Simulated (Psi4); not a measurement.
# CH4Se (SMILES C[SeH]): OMP2/def2-SVPD (density fitting for correlation)

Aim: the vertical electron affinity of CH4Se at OMP2/def2-SVPD (density fitting for correlation), from 2 runs. 

The results are computed with Psi4 1.11.

## Step 1: The molecule

CH4Se has 6 atoms, charge 0, and is taken as a singlet. As SMILES, `C[SeH]`. The shape is that of a PBE0-D4/def2-TZVP optimisation.

Bond lengths: C1–Se2 1.949 Å, C1–H3 1.087 Å, C1–H4 1.089 Å, C1–H5 1.088 Å, Se2–H6 1.468 Å. Angles: C1–Se2–H6 95.4°, Se2–C1–H3 110.6°, Se2–C1–H4 106.0°, Se2–C1–H5 110.6°, H3–C1–H4 109.3°, H3–C1–H5 110.9°, H4–C1–H5 109.3°.

## Step 2: A single-point energy at OMP2/def2-SVPD (density fitting for correlation)

Input file ch4se.xyz:

```xyz
6
CH4Se
C     -0.134400    -0.353500    -0.393800
Se     0.854300     0.256800     1.170700
H     -1.197900    -0.413200    -0.174800
H      0.243900    -1.350000    -0.617200
H      0.051300     0.300400    -1.242700
H      0.182800     1.559600     1.257800
```

Input file run_ase.py:

```python
import numpy as np
from ase.calculators.psi4 import Psi4
from ase.io import read

atoms = read('ch4se.xyz')
calc = Psi4(atoms=atoms, method='omp2', basis='def2-SVPD', memory='1600MB', num_threads=1, charge=0, multiplicity=1, label='psi4-calc')
calc.psi4.set_options({'puream': True, 'e_convergence': 1e-09, 'd_convergence': 1e-08, 'scf_type': 'pk', 'num_frozen_docc': 10})
atoms.calc = calc

print(f'energy: {atoms.get_potential_energy():.6f} eV')
```

Run with:

```
$ python run_ase.py
```

psi4-calc.dat, cut to the lines that bear on the results:

```text
[...]
  Running in c1 symmetry.
[...]
  Nuclear repulsion =  100.472744601353170
[...]
  Multiplicity = 1
[...]
  Nalpha       = 22
  Nbeta        = 22
[...]
    Number of basis functions: 93
[...]
   @RHF iter   1: -2439.21989763182000   -2.76033e+00   1.69179e-02 ADIIS/DIIS
[...]
   @RHF iter  11: -2439.71149823632277   -2.18279e-11   6.37229e-09 DIIS
[...]
    Orbital Energies [Eh]
    ---------------------
    Doubly Occupied:
       1A   -460.788929     2A    -60.615368     3A    -54.232233
       4A    -54.231676     5A    -54.230764     6A    -11.266835
       7A     -8.896151     8A     -6.634448     9A     -6.631265
      10A     -6.625323    11A     -2.624953    12A     -2.623230
      13A     -2.616147    14A     -2.612609    15A     -2.611767
      16A     -1.000933    17A     -0.842290    18A     -0.599167
      19A     -0.591972    20A     -0.507726    21A     -0.441395
      22A     -0.335782
[...]
  @RHF Final Energy: -2439.71149823632277
   => Energetics <=
    Nuclear Repulsion Energy =            100.4727446013531704
    One-Electron Energy =               -3597.2465627702631537
    Two-Electron Energy =                1057.0623199325873429
    Total Energy =                      -2439.7114982363227682
[...]
 Multipole Moments:
 ------------------------------------------------------------------------------------
     Multipole            Electronic (a.u.)      Nuclear  (a.u.)        Total (a.u.)
 ------------------------------------------------------------------------------------
 L = 1.  Multiply by 2.5417464519 to convert [e a0] to [Debye]
 Dipole X            :          4.7260446           -5.1333373           -0.4072928
 Dipole Y            :          1.5257266           -1.5188120            0.0069147
 Dipole Z            :          6.5468214           -7.0183588           -0.4715374
 Magnitude           :                                                    0.6231234
[...]
	Warning: cc_lambda option is changed to TRUE
	For this residual convergence, default PCG convergence is:     1.00e-07
[...]
	DF-MP2 Total Energy (a.u.)         : -2440.11456788689293
[...]
	DF-MP2 Total Energy (a.u.)         : -2440.11903827947526
[...]
	DF-OMP2 Total Energy (a.u.)        : -2440.11903827947390
[...]
```

The script printed:

```text
energy: -66399.021096 eV
```

Wall time 69 s (1 thread of Intel Xeon Platinum 8259CL at 2.50GHz (Skylake/Cascade Lake), shared host); peak memory 0.38 GiB.

## Step 3: The doublet anion at the same level

Input file job.json:

```json
{
  "schema_name": "qcschema_input",
  "schema_version": 1,
  "molecule": {
    "schema_name": "qcschema_molecule",
    "schema_version": 2,
    "symbols": ["C", "Se", "H", "H", "H", "H"],
    "geometry": [-0.25397919, -0.66801819, -0.74417415, 1.61439303, 0.48528167, 2.21230237, -2.26370292, -0.78083483, -0.33032413, 0.4609042, -2.55113027, -1.16633896, 0.09694295, 0.56767373, -2.34836266, 0.34544194, 2.94721686, 2.37689752],
    "molecular_charge": -1,
    "molecular_multiplicity": 2,
    "fix_symmetry": "c1"
  },
  "driver": "energy",
  "model": {
    "method": "omp2",
    "basis": "def2-SVPD"
  },
  "keywords": {
    "reference": "uhf",
    "puream": true,
    "e_convergence": 1e-09,
    "d_convergence": 1e-08,
    "scf_type": "pk",
    "num_frozen_docc": 10,
    "maxiter": 200
  }
}
```

Run with:

```
$ psi4 --qcschema job.json -n 1 --memory 1600MB
```

stdout, cut to the lines that bear on the results:

```text
[...]
  Running in c1 symmetry.
[...]
  Nuclear repulsion =  100.472744672815082
[...]
  Multiplicity = 2
[...]
  Nalpha       = 23
  Nbeta        = 22
[...]
    Number of basis functions: 93
[...]
   @UHF iter   1: -2438.92899177886375   -2.46943e+00   1.79085e-02 ADIIS/DIIS
[...]
   @UHF iter  23: -2439.64164879837699   -3.09228e-11   9.76525e-09 DIIS
[...]
   @S^2 Observed:                7.524514383E-01
[...]
  @UHF Final Energy: -2439.64164879837699
   => Energetics <=
    Nuclear Repulsion Energy =            100.4727446728150824
    One-Electron Energy =               -3604.2493435411192877
    Two-Electron Energy =                1064.1349500699270720
    Total Energy =                      -2439.6416487983769912
  UHF NO Occupations:
  HONO-2 :   21  A 1.9998772
  HONO-1 :   22  A 1.9991274
[...]
 Multipole Moments:
 ------------------------------------------------------------------------------------
     Multipole            Electronic (a.u.)      Nuclear  (a.u.)        Total (a.u.)
 ------------------------------------------------------------------------------------
 L = 1.  Multiply by 2.5417464519 to convert [e a0] to [Debye]
 Dipole X            :          4.4057935           -5.1333373           -0.7275438
 Dipole Y            :          1.4202520           -1.5188120           -0.0985600
 Dipole Z            :          6.1017168           -7.0183588           -0.9166420
 Magnitude           :                                                    1.1744218
[...]
	Warning: cc_lambda option is changed to TRUE
	For this residual convergence, default PCG convergence is:     1.00e-07
[...]
	DF-SCS-MP2 Total Energy (a.u.)     : -2440.04479136080636
	DF-SOS-MP2 Total Energy (a.u.)     : -2440.03664217321284
[...]
	DF-SCS-OMP2 Total Energy (a.u.)    : -2440.04982889230951
	DF-SOS-OMP2 Total Energy (a.u.)    : -2440.00915680037224
	DF-SCS(N)-OMP2 Total Energy (a.u.) : -2439.84972419555697
[...]
	DF-OMP2 Total Energy (a.u.)        : -2440.06880953442032
[...]
```

The result, in JSON:

```text
{
 "driver": "energy",
 "model": {
  "method": "omp2",
  "basis": "def2-SVPD"
 },
 "success": true,
 "return_result": -2440.0688095344203,
 "properties": {
  "calcinfo_nbasis": 93,
  "calcinfo_nmo": 93,
  "calcinfo_nalpha": 23,
  "calcinfo_nbeta": 22,
  "calcinfo_natom": 6,
  "nuclear_repulsion_energy": 100.47274467281508,
  "return_energy": -2440.0688095344203,
  "scf_one_electron_energy": -3604.2493435411193,
  "scf_two_electron_energy": 1064.134950069927,
  "scf_dipole_moment": [-0.7275438074651346, -0.09856003730053109, -0.9166419648758737],
  "scf_total_energy": -2439.641648798377,
  "scf_iterations": 23,
  "mp2_same_spin_correlation_energy": -0.11559988005105731,
  "mp2_opposite_spin_correlation_energy": -0.30384105756608415,
  "mp2_singles_energy": 0.0,
  "mp2_doubles_energy": -0.41944093761714146,
  "mp2_correlation_energy": -0.41944093761730983,
  "mp2_total_energy": -2440.0610897359943
 }
}
```

Wall time 2.3 min (1 thread of Intel Xeon Platinum 8259CL at 2.50GHz (Skylake/Cascade Lake), shared host); peak memory 0.35 GiB.

## Step 4: Summary of results

Level: OMP2/def2-SVPD (density fitting for correlation), 10 core orbitals frozen.

```
                                                                 quantity           value
                                              singlet CH4Se: total energy  -2440.11904 Eh
                       singlet CH4Se: HOMO energy (Hartree–Fock orbitals)        -9.14 eV
                       singlet CH4Se: LUMO energy (Hartree–Fock orbitals)         1.95 eV
                     singlet CH4Se: HOMO–LUMO gap (Hartree–Fock orbitals)        11.09 eV
              singlet CH4Se: correlation energy (10 core orbitals frozen)      -407.5 mEh
                                              doublet anion: total energy  -2440.06881 Eh
doublet anion: HOMO energy (Hartree–Fock orbitals) (highest over α and β)         1.84 eV
 doublet anion: LUMO energy (Hartree–Fock orbitals) (lowest over α and β)         5.46 eV
              doublet anion: correlation energy (10 core orbitals frozen)      -427.2 mEh
                         doublet anion: ⟨S²⟩ of the reference determinant           0.752
                        vertical electron affinity (to the doublet anion)       -1.367 eV
```

**Reading.** The anion lies 1.37 eV (132 kJ/mol) above the neutral: the electron isn't bound at this level, and such a value depends on the basis. The HOMO (doublet anion) lies at positive energy, 1.84 eV: the electron is unbound at this level or held by a compact basis; values depend on the basis.
